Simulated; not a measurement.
# CaZrN2 (II-IV-N2 ordering on wurtzite lattice): Wannier runs under varied settings

Aim: run 2 Wannier inputs for CaZrN2 (II-IV-N2 ordering on wurtzite lattice) as typed, and read from each log whether it ends well.

Program: an electronic-structure code. Level of theory: plane waves, PAW; the settings change from run to run, as each input shows. These are calculated values, not measurements.

**1. The starting structure**

Symmetry: P3m1, No. 156, trigonal system. Conventional cell: a = 3.700 Å, b = 3.700 Å, c = 5.668 Å, α = 90.00°, β = 90.00°, γ = 120.00°. Ca (site symmetry 3m) is surrounded by 4 N at 2.27 to 2.50 Å. Around Zr (site symmetry 3m) lie 4 N at 1.93 to 2.19 Å. N (site symmetry 3m) has 3 Zr at 2.19 Å and 1 Ca at 2.50 Å in its first shell of neighbours. N (site symmetry 3m) is surrounded by 1 Zr at 1.93 Å and 3 Ca at 2.27 Å.

Coordinates:

```
Ca Zr N
1.0
     3.69999    0.00000    0.00000
    -1.84999    3.20428    0.00000
     0.00000    0.00000    5.66846
Ca Zr N
1 1 2
Direct
  0.33333 0.66667 0.97927
  0.66667 0.33333 0.50515
  0.33333 0.66667 0.42051
  0.66667 0.33333 0.84506
```

The cell was relaxed beforehand with r2SCAN; those runs aren't shown.

**2. Run 1**

input.yaml

```yaml
crystal:
  lattice:
    - [3.6999865885, 0.0, 0.0]
    - [-1.8499932943, 3.2042823792, 0.0]
    - [0.0, 0.0, 5.6684599424]
  atoms:
    - { symbol: Ca, position: [0.3333333333, 0.6666666667, -0.0207275265] }
    - { symbol: Zr, position: [0.6666666667, 0.3333333333, 0.5051522393] }
    - { symbol: "N", position: [0.3333333333, 0.6666666667, 0.4205121759] }
    - { symbol: "N", position: [0.6666666667, 0.3333333333, 0.8450631112] }
kpoints:
  mp_grid: { grid: [6, 6, 4] }
  band_path:
    path:
      - [[0.0, 0.0, 0.0], [0.5, 2.31112323126e-17, -6.097217449168e-19], [0.3333333333333, 0.3333333333333, -1.219443489845e-18], [0.0, 0.0, 0.0], [9.114290100587e-47, 2.714619074051e-35, 0.5], [0.5, 2.291730715788e-17, 0.5], [0.3333333333333, 0.3333333333333, 0.5], [9.114290100587e-47, 2.714619074051e-35, 0.5]]
      - [[0.5, 2.291730715788e-17, 0.5], [0.5, 2.31112323126e-17, -6.097217449168e-19]]
      - [[0.3333333333333, 0.3333333333333, 0.5], [0.3333333333333, 0.3333333333333, -1.219443489845e-18]]
    npoints: 10
hamiltonian:
  xc: pbe
scf:
  occupations: { method: fixed }
  n_extra_bands: 11
output:
  forces: false
  stress: false
  eigenvalues: true
  wannier:
    kmesh: [2, 2, 2]
    projections: [{ species: Zr, l: d, shell: 4 }, { species: "N", l: p, shell: 2 }]
    minimise: true
    write_hr: true
    conv_tol: 1.0e-08
    max_iter: 1000
    disentanglement: { window: [-1.87, 19.15], frozen_window: [2.13, 11.15] }
  write_density: true
  write_potential: true
  elf: true
  volumetric_format: npy
```

Command:

```
$ dft run input.yaml --threads 4 --pin off --max-ram 3686MiB --backend cpu --events-out ev --progress --plain --runs-dir out
```

Log (excerpt; [...] marks lines left out):

```text
Warning: RAYON_NUM_THREADS=4 ignored (pool sized by the plan → 4); use --threads N
scf.n_extra_bands = 11 over 16 filled bands (N_el = 32.0): the run solves 27 bands
[...]
Pseudopotentials: kind: paw
Pseudopotential: Ca, paw, valence charge 10, recommended cutoff 420 eV (normal), Ca.paw
Pseudopotential: Zr, paw, valence charge 12, recommended cutoff 420 eV (normal), Zr.paw
Pseudopotential: N, paw, valence charge 5, recommended cutoff 420 eV (normal), N.paw
Functional definition: PBE
[...]
Crystal: 4 atoms, lattice volume = 67.204 Å³
Basis set: ecut = 420 eV, 1327 PW (Γ)
Bands: 27, of which v1, the nominal top of the filled ones, is band 16 counted from 1 (15 counted from 0)
Symmetry: 6 space group operations
Space group: P3m1 (ITA 156), of the structure as read, at distance tolerance 4.1e-5 Å
k-points: 24 of 144 (time reversal used)
[...]
SCF iter   1: F=—  HF=-6773.888437 eV  |F-HF|=—  |Δ(HF+E_count)|=         —  Δρ=2.57e-3  dr2=3.67e-3  ethr=1.77e-3  ⟨swp⟩=4.5  Hψ=2778  notcnv=0  defer=183
[...]
SCF iter   8: F=-6773.889229 eV  HF=-6773.889229 eV  |F-HF|=5.57e-9  |Δ(HF+E_count)|=   3.43e-8  Δρ=5.63e-6  dr2=3.46e-8  ethr=3.13e-10  ⟨swp⟩=7.0  Hψ=3493  notcnv=0
[...]
NSCF: frozen V_eff on 93 k-points
NSCF: frozen V_eff on 6 k-points
the Wannier pass solved 6 of the 8 points of its mesh, and has the states at the others by symmetry: states obtained by the crystal's operations at points that were solved too leave a residual of 3.80e-13 eV (read by the count's bands and the next), within 3.33e-5 eV
NSCF: frozen V_eff on 6 k-points
the Wannier pass solved 6 of the 8 points of its mesh, and has the states at the others by symmetry: states obtained by the crystal's operations at points that were solved too leave a residual of 3.55e-13 eV (read by the count's bands and the next), within 3.33e-5 eV
SCF converged after 8 iterations
Free energy (F): -6773.889229 eV
[...]
E sigma→0 (E₀):  -6773.889229 eV
Fermi energy:    8.129256 eV
[...]
--- Band table (eV; the first three rows and the last of 24) ---
  k-point 0: bands = ["-39.2763", "-29.8436", "-17.5933", "-17.2913", "-17.2913", "-11.0179", "-10.8577", "-10.8577", "-4.3916", "-3.0795", "5.5338", "5.5338", "6.3330", "6.9546", "7.3296", "7.3296", "10.7461", "12.0165", "12.0165", "13.1244", "14.9437", "14.9437", "15.5964", "15.9867", [...]
Wannier search: line search 1 of at most 1000: gauge-dependent spread (as the search counts it) 8.1191442 Å², largest recent change 9.2e-1 Å² and fall left 5.7e0 Å² against conv_tol 1.0e-8 Å², 0 stops escaped
WARN: <dir> by an estimate from the overlaps, the levels of the selected subspace lie 0.036 eV from the frozen bands on average, midway between mesh points. Up to 0.02 eV counts as a good interpolation. More projections, another frozen window or a finer output.wannier.kmesh can bring them closer
WARN: <dir> 20 periodic images of 20 elements of H(R) lie 4.88e-4 to 1.95e-3 Å beyond their element's nearest image, near the 9.77e-4 Å window within which an element is shared among its images; whether they share it moves the interpolated H(k) by 1.0e-1 eV (Frobenius norm, root mean [...]
```

Run time: 4.1 s. Hardware: 4 threads of Arm Neoverse V1, shared host; peak memory 0.39 GiB.

The windows are typed on the program's own energy scale, on which the last band filled by count tops at 8.13 eV.

The head of wannier.spreads.toml:

```toml
omega_i_ang2 = 13.15834160833943
omega_d_ang2 = 0.3010077419044993
omega_od_ang2 = 1.237941035225965
omega_total_ang2 = 14.697290385469895
least_projectability = 0.0003873262021317404
b_vectors_match_mmn = true
n_iter = 94
converged = true
rejected_fitted_steps = 1
dis_converged = true
dis_n_iter = 65
dis_n_moved = 0
dis_level_miss = 0.035651203084564764
```

The functions (centres in Å, on-site energies from the top of the filled bands):

| n | x | y | z | spread (Å²) | on-site (eV) | nearest atoms | distance (Å) |
| --- | --- | --- | --- | --- | --- | --- | --- |
| 1 | 1.850 | 1.064 | 1.382 | 2.825 | 3.092 | Zr2 | 1.48 |
| 2 | 1.847 | 1.032 | 2.762 | 1.330 | 3.514 | Zr2 | 0.11 |
| 3 | 1.852 | 1.111 | 2.762 | 1.330 | 3.514 | Zr2 | 0.11 |
| 4 | 1.933 | 1.162 | 2.977 | 1.334 | 4.174 | Zr2 | 0.17 |
| 5 | 1.758 | 0.975 | 2.977 | 1.334 | 4.175 | Zr2 | 0.17 |
| 6 | 0.003 | 2.135 | 2.402 | 1.279 | -0.578 | N3 | 0.02 |
| 7 | -0.018 | 2.114 | 2.414 | 0.909 | -0.700 | N3 | 0.04 |
| 8 | 0.013 | 2.160 | 2.414 | 0.909 | -0.704 | N3 | 0.04 |
| 9 | 1.851 | 1.069 | 4.726 | 1.326 | -0.682 | N4 | 0.06 |
| 10 | 1.855 | 1.059 | 4.866 | 1.060 | -0.203 | N4 | 0.08 |
| 11 | 1.845 | 1.078 | 4.866 | 1.060 | -0.203 | N4 | 0.08 |

Along the path each interpolated band stays within 0.14, 0.31, 0.18, 0.25, 0.27, 0.22, 0.79, 0.58, 0.61, 0.78, 0.42 eV of the nearest computed level, from the lowest band up; bands outside the frozen window needn't match, and between the mesh's points a coarse mesh lets the others stray too.

The least projectability is 0.00: some state is hardly reached by the trial orbitals.

**3. Run 2**

input.yaml: that of step 2 with these lines changed.

```diff
@@ -28,3 +28,3 @@
   wannier:
-    kmesh: [2, 2, 2]
+    kmesh: [6, 6, 4]
     projections: [{ species: Zr, l: d, shell: 4 }, { species: "N", l: p, shell: 2 }]
@@ -34,6 +34,2 @@
     max_iter: 1000
-    disentanglement: { window: [-1.87, 19.15], frozen_window: [2.13, 11.15] }
-  write_density: true
-  write_potential: true
-  elf: true
-  volumetric_format: npy
+    disentanglement: { window: [-17.29, 28.14], frozen_window: [4.05, 12.61] }
```

Command:

```
$ dft run input.yaml --threads 4 --pin off --max-ram 3686MiB --backend cpu --events-out ev --progress --plain --runs-dir out
```

Log (excerpt; [...] marks lines left out):

```text
Warning: RAYON_NUM_THREADS=4 ignored (pool sized by the plan → 4); use --threads N
scf.n_extra_bands = 11 over 16 filled bands (N_el = 32.0): the run solves 27 bands
[...]
[... 5 set-up lines as earlier in the session ...]
[...]
Crystal: 4 atoms, lattice volume = 67.204 Å³
Basis set: ecut = 420 eV, 1327 PW (Γ)
Bands: 27, of which v1, the nominal top of the filled ones, is band 16 counted from 1 (15 counted from 0)
[... 2 set-up lines as earlier in the session ...]
k-points: 24 of 144 (time reversal used)
[...]
SCF iter   1: F=—  HF=-6773.888437 eV  |F-HF|=—  |Δ(HF+E_count)|=         —  Δρ=2.57e-3  dr2=3.67e-3  ethr=1.77e-3  ⟨swp⟩=4.5  Hψ=2778  notcnv=0  defer=183
[...]
NSCF: frozen V_eff on 26 k-points
the Wannier pass solved 26 of the 144 points of its mesh, and has the states at the others by symmetry: states obtained by the crystal's operations at points that were solved too leave a residual of 6.74e-13 eV (read by the count's bands and the next), within 5.56e-6 eV
SCF converged after 8 iterations
Free energy (F): -6773.889229 eV
[...]
E sigma→0 (E₀):  -6773.889229 eV
Fermi energy:    8.129256 eV
[...]
--- Band table (eV; the first three rows and the last of 24) ---
[... band rows left out ...]
[...]
Wannier search: line search 1 of at most 1000: gauge-dependent spread (as the search counts it) 16.6949393 Å², largest recent change 2.2e0 Å² and fall left 2.4e0 Å² against conv_tol 1.0e-8 Å², 0 stops escaped
WARN: <dir> 264 periodic images of 264 elements of H(R) lie 4.88e-4 to 1.95e-3 Å beyond their element's nearest image, near the 9.77e-4 Å window within which an element is shared among its images; whether they share it moves the interpolated H(k) by 9.7e-3 eV (Frobenius norm, root mean [...]
```

Run time: 11 s. Hardware: 4 threads of Arm Neoverse V1, shared host; peak memory 0.5 GiB.

The windows are typed on the program's own energy scale, on which the last band filled by count tops at 8.13 eV.

The head of wannier.spreads.toml:

```toml
omega_i_ang2 = 21.623008774494107
omega_d_ang2 = 0.18330474595708304
omega_od_ang2 = 4.033154612964216
omega_total_ang2 = 25.839468133415405
least_projectability = 0.00038732620238090046
b_vectors_match_mmn = true
n_iter = 81
converged = true
rejected_fitted_steps = 7
dis_converged = true
dis_n_iter = 195
dis_n_moved = 0
dis_level_miss = 0.004321523447698771
```

The functions (centres in Å, on-site energies from the top of the filled bands):

| n | x | y | z | spread (Å²) | on-site (eV) | nearest atoms | distance (Å) |
| --- | --- | --- | --- | --- | --- | --- | --- |
| 1 | 1.328 | 0.766 | 2.170 | 4.024 | 3.280 | Zr2 | 0.92 |
| 2 | 2.372 | 0.767 | 2.174 | 4.016 | 3.280 | Zr2 | 0.92 |
| 3 | 1.850 | 1.670 | 2.175 | 4.014 | 3.280 | Zr2 | 0.91 |
| 4 | 1.771 | 1.265 | 2.996 | 2.071 | 4.241 | Zr2 | 0.25 |
| 5 | 1.934 | 0.876 | 2.996 | 2.071 | 4.242 | Zr2 | 0.25 |
| 6 | 0.067 | 2.096 | 2.405 | 1.439 | -0.693 | N3 | 0.08 |
| 7 | -0.001 | 2.215 | 2.405 | 1.436 | -0.687 | N3 | 0.08 |
| 8 | -0.068 | 2.096 | 2.404 | 1.446 | -0.711 | N3 | 0.08 |
| 9 | 1.768 | 1.117 | 4.771 | 1.776 | -0.473 | N4 | 0.10 |
| 10 | 1.931 | 1.115 | 4.776 | 1.764 | -0.469 | N4 | 0.09 |
| 11 | 1.851 | 0.971 | 4.769 | 1.782 | -0.476 | N4 | 0.10 |

Along the path each interpolated band stays within 0.01, 0.02, 0.01, 0.02, 0.01, 0.01, 0.06, 0.07, 0.28, 0.49, 0.24 eV of the nearest computed level, from the lowest band up; bands outside the frozen window needn't match, and between the mesh's points a coarse mesh lets the others stray too.

The least projectability is 0.00: some state is hardly reached by the trial orbitals.

**4. Summary**

```tsv
run	settings	ended	result	time
1	PBE, 11 functions, 2×2×2, window -1.87 to 19.15 eV, frozen 2.13 to 11.15 eV	converged	spread 14.70 Å²	4.1 s
2	PBE, 11 functions, 6×6×4, window -17.29 to 28.14 eV, frozen 4.05 to 12.61 eV	converged	spread 25.84 Å²	11 s
```

**Reading.** 2 converged. Over the sound inputs the mean spread of a function spans 1.34 to 2.35 Å². These numbers test the settings; they aren't properties of the solid.
